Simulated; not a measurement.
# LaGaAg: a short molecular-dynamics run, part 2 of 2

A trajectory of LaGaAg, an element-swapped structure with 6 atoms that was not relaxed first: 30 steps of 1.5 fs under a Langevin thermostat at 1200 K.

DFT PBE, plane waves, PAW, scalar-relativistic, no spin polarisation. Earlier steps stand in the parts before.

### 3 The output, continued

The log, continued:

```text
SCF iter   8: F=-35250.018248 eV  HF=-35250.018248 eV  |F-HF|=3.27e-10  |Δ(HF+E_count)|=   1.34e-9  Δρ=1.05e-6  dr2=2.25e-9  ethr=6.98e-12  ⟨swp⟩=5.0  Hψ=4081  notcnv=0
SCF 3 converged in 8 iterations: F = -35250.018248 eV  dr2 = 2.25e-9
md step     2: t =     3.00 fs  T =  1118.8 K  F+E_penalty+E_count = -35250.01824792 eV  E_kin = 0.867704 eV  (8 SCF iters)
[... from here on, the SCF cycles and remarks between the steps are left out ...]
md step     3: t =     4.50 fs  T =  1086.1 K  F+E_penalty+E_count = -35250.02692144 eV  E_kin = 0.842346 eV  (8 SCF iters)
md step     4: t =     6.00 fs  T =  1208.3 K  F+E_penalty+E_count = -35250.03383080 eV  E_kin = 0.937100 eV  (8 SCF iters)
md step     5: t =     7.50 fs  T =  1114.0 K  F+E_penalty+E_count = -35250.03995741 eV  E_kin = 0.863966 eV  (6 SCF iters)
md step     6: t =     9.00 fs  T =  1090.3 K  F+E_penalty+E_count = -35250.04491401 eV  E_kin = 0.845580 eV  (5 SCF iters)
md step     7: t =    10.50 fs  T =  1223.5 K  F+E_penalty+E_count = -35250.04839649 eV  E_kin = 0.948881 eV  (5 SCF iters)
md step     8: t =    12.00 fs  T =  1213.4 K  F+E_penalty+E_count = -35250.04990471 eV  E_kin = 0.941084 eV  (5 SCF iters)
md step     9: t =    13.50 fs  T =  1194.6 K  F+E_penalty+E_count = -35250.04958723 eV  E_kin = 0.926466 eV  (6 SCF iters)
md step    10: t =    15.00 fs  T =  1206.1 K  F+E_penalty+E_count = -35250.04759101 eV  E_kin = 0.935439 eV  (8 SCF iters)
md step    11: t =    16.50 fs  T =  1292.4 K  F+E_penalty+E_count = -35250.04377070 eV  E_kin = 1.002313 eV  (5 SCF iters)
md step    12: t =    18.00 fs  T =  1254.9 K  F+E_penalty+E_count = -35250.03860588 eV  E_kin = 0.973236 eV  (5 SCF iters)
md step    13: t =    19.50 fs  T =  1268.7 K  F+E_penalty+E_count = -35250.03155909 eV  E_kin = 0.983950 eV  (6 SCF iters)
md step    14: t =    21.00 fs  T =  1247.2 K  F+E_penalty+E_count = -35250.02213860 eV  E_kin = 0.967273 eV  (6 SCF iters)
md step    15: t =    22.50 fs  T =  1269.4 K  F+E_penalty+E_count = -35250.01137762 eV  E_kin = 0.984487 eV  (5 SCF iters)
md step    16: t =    24.00 fs  T =  1358.2 K  F+E_penalty+E_count = -35249.99946408 eV  E_kin = 1.053340 eV  (6 SCF iters)
md step    17: t =    25.50 fs  T =  1177.5 K  F+E_penalty+E_count = -35249.98648092 eV  E_kin = 0.913236 eV  (6 SCF iters)
md step    18: t =    27.00 fs  T =  1213.9 K  F+E_penalty+E_count = -35249.97356884 eV  E_kin = 0.941469 eV  (6 SCF iters)
md step    19: t =    28.50 fs  T =  1236.9 K  F+E_penalty+E_count = -35249.95952343 eV  E_kin = 0.959289 eV  (6 SCF iters)
md step    20: t =    30.00 fs  T =  1214.6 K  F+E_penalty+E_count = -35249.94479971 eV  E_kin = 0.941971 eV  (8 SCF iters)
md step    21: t =    31.50 fs  T =  1187.9 K  F+E_penalty+E_count = -35249.93013198 eV  E_kin = 0.921273 eV  (6 SCF iters)
md step    22: t =    33.00 fs  T =  1286.0 K  F+E_penalty+E_count = -35249.91432937 eV  E_kin = 0.997344 eV  (6 SCF iters)
md step    23: t =    34.50 fs  T =  1193.8 K  F+E_penalty+E_count = -35249.89875415 eV  E_kin = 0.925856 eV  (6 SCF iters)
md step    24: t =    36.00 fs  T =  1073.7 K  F+E_penalty+E_count = -35249.88512023 eV  E_kin = 0.832703 eV  (5 SCF iters)
md step    25: t =    37.50 fs  T =  1036.2 K  F+E_penalty+E_count = -35249.87141826 eV  E_kin = 0.803629 eV  (5 SCF iters)
md step    26: t =    39.00 fs  T =  1057.0 K  F+E_penalty+E_count = -35249.85597430 eV  E_kin = 0.819729 eV  (6 SCF iters)
md step    27: t =    40.50 fs  T =  1024.5 K  F+E_penalty+E_count = -35249.83995467 eV  E_kin = 0.794561 eV  (6 SCF iters)
md step    28: t =    42.00 fs  T =  1023.9 K  F+E_penalty+E_count = -35249.82436930 eV  E_kin = 0.794116 eV  (6 SCF iters)
md step    29: t =    43.50 fs  T =   976.8 K  F+E_penalty+E_count = -35249.80920524 eV  E_kin = 0.757576 eV  (6 SCF iters)
iter 1 solved again at ethr=5.49e-6 eV; its pass at ethr=3.10e-3 eV (dr2=4.72e-3 eV) is discarded
SCF iter   1: F=—  HF=-35249.794259 eV  |F-HF|=—  |Δ(HF+E_count)|=         —  Δρ=7.85e-4  dr2=4.08e-3  ethr=5.49e-6  ⟨swp⟩=2.0  Hψ=5471  notcnv=0
preconditioner: auto → Kerker (q_TF=auto, 2.496 Å⁻¹)  [metal: Δε(μ)=0.014 eV  Ē_g=10.790 eV  σ=0.100 eV  W_gap=0.08  n_scr=36 (ndim 8)  ℏωp=24.9 eV  f_vac=0.000  D(μ)=9.23/eV (n_scr^D=98)]
SCF iter   2: F=—  HF=-35249.793928 eV  |F-HF|=—  |Δ(HF+E_count)|=   3.31e-4  Δρ=4.38e-4  dr2=1.21e-3  ethr=4.75e-6  ⟨swp⟩=1.0  Hψ=1040  notcnv=0
SCF iter   3: F=—  HF=-35249.793786 eV  |F-HF|=—  |Δ(HF+E_count)|=   1.43e-4  Δρ=1.29e-4  dr2=3.92e-5  ethr=1.41e-6  ⟨swp⟩=2.4  Hψ=1320  notcnv=0
SCF iter   4: F=—  HF=-35249.793770 eV  |F-HF|=—  |Δ(HF+E_count)|=   1.55e-5  Δρ=7.19e-5  dr2=1.07e-5  ethr=4.55e-8  ⟨swp⟩=2.0  Hψ=1884  notcnv=0
SCF iter   5: F=—  HF=-35249.793769 eV  |F-HF|=—  |Δ(HF+E_count)|=   1.37e-6  Δρ=2.62e-5  dr2=1.73e-6  ethr=1.25e-8  ⟨swp⟩=2.0  Hψ=1612  notcnv=0
SCF iter   6: F=—  HF=-35249.793766 eV  |F-HF|=—  |Δ(HF+E_count)|=   2.90e-6  Δρ=1.20e-5  dr2=2.68e-7  ethr=2.02e-9  ⟨swp⟩=2.0  Hψ=1408  notcnv=0
SCF iter   7: F=—  HF=-35249.793766 eV  |F-HF|=—  |Δ(HF+E_count)|=   2.81e-8  Δρ=4.28e-6  dr2=3.43e-8  ethr=3.12e-10  ⟨swp⟩=2.0  Hψ=1893  notcnv=0
SCF iter   8: F=-35249.793766 eV  HF=-35249.793766 eV  |F-HF|=1.07e-9  |Δ(HF+E_count)|=  4.07e-10  Δρ=1.37e-6  dr2=3.61e-9  ethr=6.98e-12  ⟨swp⟩=5.2  Hψ=4273  notcnv=0
SCF 31 converged in 8 iterations: F = -35249.793766 eV  dr2 = 3.61e-9
md step    30: t =    45.00 fs  T =   987.9 K  F+E_penalty+E_count = -35249.79376576 eV  E_kin = 0.766169 eV  (8 SCF iters)
NSCF: frozen V_eff on 20 k-points
the band table was solved once a step of the walk had ended and its energy, with any forces and stress, was formed, with the checks that follow a solve (4756 applications of the Hamiltonian). They found nothing against the state; the energy, forces and stress were not computed again (output.eigenvalues in the input reference)
SCF converged after 8 iterations
Free energy (F): -35249.793766 eV
Harris-Foulkes:  -35249.793766 eV  (|F-HF|=1.07e-9)
Internal energy: -35249.748225 eV  (E = F + TS)
E sigma→0 (E₀):  -35249.770995 eV
Entropy (-TS):   -0.045541 eV (-7.590 meV/atom)
Fermi energy:    11.985072 eV
--- Per-component energies (eV) ---
  E_band       = -764.672644
  E_kinetic    = 1669.162470
  E_local      = -10794.299045  (includes V_loc(G=0)·N_el)
  E_nonlocal   = 1190.569732
  E_hartree    = 4905.411300
  E_xc         = -788.748112
  E_vxc        = -883.490770  (∫ρ·V_xc dr)
  E_paw        = -22605.135249  (= ΣΔE_a)
  E_vpaw       = -1757.438654  (= ΣTr[D̂ρ^β])
  E_aug_tail   = 0.000385  (compensation charges beyond the density's cutoff)
  E_ewald      = -8826.709706
  E_smearing   = -0.045541  (= −TS)
  E_closure    = 0.000000  (closes the sum)
  Σ components = -35249.793766   (vs F -35249.793766, Δ=0.00e0)
--- Forces (eV/Å), atoms counted from 1 ---
  atom   1  Ga     0.33165230     0.56563228    -0.44708447
  atom   2  Ga     0.31436034     0.97870912     0.09872587
  atom   3  Ag    -0.00297822    -0.65022975    -0.21614771
  atom   4  Ag    -0.20609856     0.09441666    -0.22679846
  atom   5  La     0.16499684    -0.32654378    -0.07762514
  atom   6  La    -0.60191479    -0.66197340     0.86894518
  max |Σ_I F_I| component: 1.79e-5 eV/Å
--- Band table (eV; the first three rows and the last of 20) ---
  k-point 0: bands = ["-80.6265", "-80.4377", "-44.1194", "-44.0689", "-44.0470", "-43.9379", "-43.8828", "-43.8581", "-20.8608", "-20.6754", "-4.8905", "-4.5074", "-4.5060", "-4.3662", "-4.3594", "-4.3004", "-2.4380", "-2.4172", "-2.4128", "-2.4008", "-2.3871", "-2.3841", "-2.3753", "-2.3704", "-2.3354", "-2.3344", "4.3088", "5.4564", "6.5562", "6.5661", "6.8625", "6.8723", "6.9424", "6.9788", "7.0906", "7.2582", "7.3223", "7.8962", "9.0450", "11.5867", "11.6378", "12.2047", "12.8494", "12.9047", "13.0096", "13.1174", "13.3356", "13.3896", "13.6334", "13.7149", "13.7723", "13.7930"]
  k-point 1: bands = ["-80.6265", "-80.4377", "-44.1194", "-44.0689", "-44.0470", "-43.9378", "-43.8828", "-43.8581", "-20.8594", "-20.6770", "-4.7420", "-4.5119", "-4.5017", "-4.4648", "-4.3694", "-4.3616", "-2.4381", "-2.4169", "-2.4092", "-2.4018", "-2.3891", "-2.3854", "-2.3761", "-2.3680", "-2.3357", "-2.3344", "4.8228", "4.9246", "6.5921", "6.6078", "6.8160", "6.8471", "6.9845", "7.0350", "7.1206", "7.2014", "7.2662", "7.3203", "10.8472", "11.1583", "11.9548", "12.0026", "12.3468", "12.4698", "12.9279", "13.1008", "13.4442", "13.4859", "13.5435", "13.6733", "13.7019", "13.7808"]
  k-point 2: bands = ["-80.6265", "-80.4377", "-44.1194", "-44.0690", "-44.0470", "-43.9379", "-43.8829", "-43.8581", "-20.8556", "-20.6701", "-4.8556", "-4.6097", "-4.5265", "-4.4540", "-4.3888", "-4.3018", "-2.4356", "-2.4154", "-2.4089", "-2.4008", "-2.3876", "-2.3829", "-2.3771", "-2.3674", "-2.3429", "-2.3393", "4.9222", "5.2773", "6.7081", "6.7712", "6.9288", "6.9627", "7.0191", "7.0606", "7.1683", "7.2320", "7.2922", "7.9465", "9.8835", "10.0896", "10.9016", "11.5026", "11.9343", "12.1164", "12.3124", "13.2818", "13.5620", "13.6859", "13.7576", "13.7688", "13.8106", "13.8294"]
  k-point 19: bands = ["-80.6265", "-80.4377", "-44.1194", "-44.0691", "-44.0470", "-43.9380", "-43.8829", "-43.8581", "-20.8491", "-20.6662", "-4.7012", "-4.6876", "-4.5568", "-4.5480", "-4.4393", "-4.4148", "-2.4315", "-2.4128", "-2.4054", "-2.4013", "-2.3956", "-2.3860", "-2.3707", "-2.3701", "-2.3476", "-2.3465", "5.3234", "5.6122", "6.9057", "6.9736", "7.0089", "7.0159", "7.1183", "7.2076", "7.2311", "7.3222", "7.7856", "7.8958", "8.6459", "8.6746", "11.1023", "11.3627", "12.0930", "12.1743", "12.5586", "12.7202", "13.4000", "13.6351", "13.7351", "13.8289", "13.8386", "13.8737"]
--- MD trajectory: 30 steps, t = 0.0 → 45.0 fs ---
  final state: T = 987.9 K   F+E_penalty+E_count = -35249.79376576 eV   E_kin = 0.766169 eV
```

Wall time 92 s (2 threads of AMD EPYC 9R14 (Zen 4), shared host); peak memory 0.61 GiB.

### 4 What the atoms did

The trajectory, every 3 steps (energies from step 0); msd is the mean square displacement from the start, the centre of mass held:

```
time (fs)  T (K)  potential energy change (meV/atom)  msd Ga (Å²)  msd La (Å²)  msd Ag (Å²)
      0.0   1000                                 0.0        0.000        0.000        0.000
      4.5   1086                                -4.8        0.001        0.000        0.000
      9.0   1090                                -7.8        0.003        0.002        0.002
     13.5   1195                                -8.6        0.008        0.004        0.003
     18.0   1255                                -6.8        0.014        0.008        0.005
     22.5   1269                                -2.2        0.023        0.013        0.006
     27.0   1214                                 4.1        0.033        0.019        0.008
     31.5   1188                                11.3        0.045        0.026        0.008
     36.0   1074                                18.8        0.059        0.034        0.007
     40.5   1024                                26.3        0.071        0.043        0.007
     45.0    988                                34.0        0.083        0.052        0.006
```

time (fs), T (K) and a bar:
```
      0.0       1000 ##
      1.5       1027 ####
      4.5       1086 #########
      6.0       1208 ##################
      7.5       1114 ###########
     10.5       1223 ###################
     12.0       1213 ###################
     13.5       1195 #################
     15.0       1206 ##################
     18.0       1255 ######################
     19.5       1269 #######################
     21.0       1247 #####################
     24.0       1358 ##############################
     25.5       1178 ################
     27.0       1214 ###################
     30.0       1215 ###################
     31.5       1188 #################
     33.0       1286 ########################
     34.5       1194 #################
     37.5       1036 #####
     39.0       1057 ######
     40.5       1024 ####
     43.5        977 
     45.0        988 #
```

### 5 Frames from the trajectory

Extended XYZ, with forces in eV/Å:

```xyz
6
Lattice="2.304 3.990 0.000 -2.304 3.990 0.000 0.000 0.000 7.981" Properties=species:S:1:pos:R:3:forces:R:3 pbc="T T T" time_fs=6.0 T=1208 dE=-0.0358
Ga    0.005    2.645    3.694    0.056    0.041    0.358
Ga   -0.009    5.298    7.668   -0.004    0.131    0.382
Ag   -0.021    2.659    0.024    0.060   -0.050    0.034
Ag    0.028    5.299    3.999   -0.120    0.069    0.056
La   -0.010    0.018    1.984    0.020   -0.094   -0.426
La    0.009    0.010    5.960   -0.012   -0.098   -0.404
6
Lattice="2.304 3.990 0.000 -2.304 3.990 0.000 0.000 0.000 7.981" Properties=species:S:1:pos:R:3:forces:R:3 pbc="T T T" time_fs=12.0 T=1213 dE=-0.0519
Ga    0.020    2.627    3.737    0.040    0.088    0.248
Ga   -0.027    5.270    7.689    0.051    0.304    0.314
Ag   -0.040    2.660    0.027    0.086   -0.148   -0.002
Ag    0.047    5.279    4.004   -0.164    0.127    0.008
La   -0.021    0.031    1.975    0.047   -0.172   -0.331
La    0.024    0.019    5.931   -0.060   -0.198   -0.238
6
Lattice="2.304 3.990 0.000 -2.304 3.990 0.000 0.000 0.000 7.981" Properties=species:S:1:pos:R:3:forces:R:3 pbc="T T T" time_fs=16.5 T=1292 dE=-0.0458
Ga    0.022    2.610    3.773    0.051    0.165    0.156
Ga   -0.040    5.246    7.705    0.083    0.459    0.260
Ag   -0.057    2.662    0.035    0.108   -0.252   -0.022
Ag    0.053    5.268    4.011   -0.197    0.139   -0.028
La   -0.030    0.038    1.976    0.055   -0.227   -0.283
La    0.033    0.030    5.907   -0.101   -0.284   -0.083
6
Lattice="2.304 3.990 0.000 -2.304 3.990 0.000 0.000 0.000 7.981" Properties=species:S:1:pos:R:3:forces:R:3 pbc="T T T" time_fs=22.5 T=1269 dE=-0.0134
Ga    0.025    2.587    3.821    0.049    0.267    0.025
Ga   -0.051    5.212    7.727    0.111    0.666    0.193
Ag   -0.076    2.662    0.051    0.141   -0.409   -0.050
Ag    0.053    5.250    4.010   -0.191    0.164   -0.045
La   -0.041    0.042    1.982    0.069   -0.290   -0.257
La    0.051    0.041    5.874   -0.178   -0.398    0.134
6
Lattice="2.304 3.990 0.000 -2.304 3.990 0.000 0.000 0.000 7.981" Properties=species:S:1:pos:R:3:forces:R:3 pbc="T T T" time_fs=28.5 T=1237 dE=0.0385
Ga    0.023    2.565    3.874    0.056    0.370   -0.127
Ga   -0.063    5.183    7.745    0.167    0.845    0.147
Ag   -0.085    2.662    0.066    0.124   -0.564   -0.090
Ag    0.049    5.235    4.003   -0.173    0.176   -0.058
La   -0.061    0.041    1.984    0.105   -0.328   -0.228
La    0.071    0.047    5.840   -0.279   -0.499    0.357
6
Lattice="2.304 3.990 0.000 -2.304 3.990 0.000 0.000 0.000 7.981" Properties=species:S:1:pos:R:3:forces:R:3 pbc="T T T" time_fs=33.0 T=1286 dE=0.0837
Ga    0.013    2.557    3.914    0.105    0.420   -0.237
Ga   -0.077    5.161    7.760    0.224    0.944    0.132
Ag   -0.089    2.653    0.071    0.094   -0.642   -0.119
Ag    0.044    5.231    3.999   -0.171    0.176   -0.083
La   -0.079    0.037    1.984    0.129   -0.332   -0.197
La    0.089    0.053    5.818   -0.382   -0.567    0.502
6
Lattice="2.304 3.990 0.000 -2.304 3.990 0.000 0.000 0.000 7.981" Properties=species:S:1:pos:R:3:forces:R:3 pbc="T T T" time_fs=39.0 T=1057 dE=0.1420
Ga   -0.005    2.549    3.961    0.207    0.516   -0.356
Ga   -0.096    5.142    7.789    0.279    0.967    0.115
Ag   -0.093    2.635    0.077    0.047   -0.639   -0.171
Ag    0.037    5.236    4.003   -0.198    0.128   -0.146
La   -0.104    0.032    1.983    0.157   -0.341   -0.136
La    0.106    0.060    5.789   -0.492   -0.631    0.694
6
Lattice="2.304 3.990 0.000 -2.304 3.990 0.000 0.000 0.000 7.981" Properties=species:S:1:pos:R:3:forces:R:3 pbc="T T T" time_fs=45.0 T=988 dE=0.2042
Ga   -0.031    2.547    4.001    0.332    0.566   -0.447
Ga   -0.113    5.124    7.822    0.314    0.979    0.099
Ag   -0.093    2.619    0.085   -0.003   -0.650   -0.216
Ag    0.022    5.240    4.012   -0.206    0.094   -0.227
La   -0.123    0.021    1.990    0.165   -0.327   -0.078
La    0.119    0.063    5.764   -0.602   -0.662    0.869
```

### 6 Results

The summary covers parts 1 to 2.

```
                             quantity                            value
                               length               30 steps of 1.5 fs
     temperature, first and last step                   1000 and 988 K
             temperature, second half  mean 1145 K, from 977 to 1358 K
        potential energy, second half      +15 meV/atom from the start
mean square displacement, second half  Ga 0.052, La 0.031, Ag 0.007 Å²
```

In words: Against a set 1200 K the second half averages 1145 K, going from 1269 to 988 K over that half. The farthest move is 0.33 Å, against a mean nearest distance of 2.7 Å at the start: no atom has changed site so far. Averages from a run of 45 fs with 6 atoms are rough.
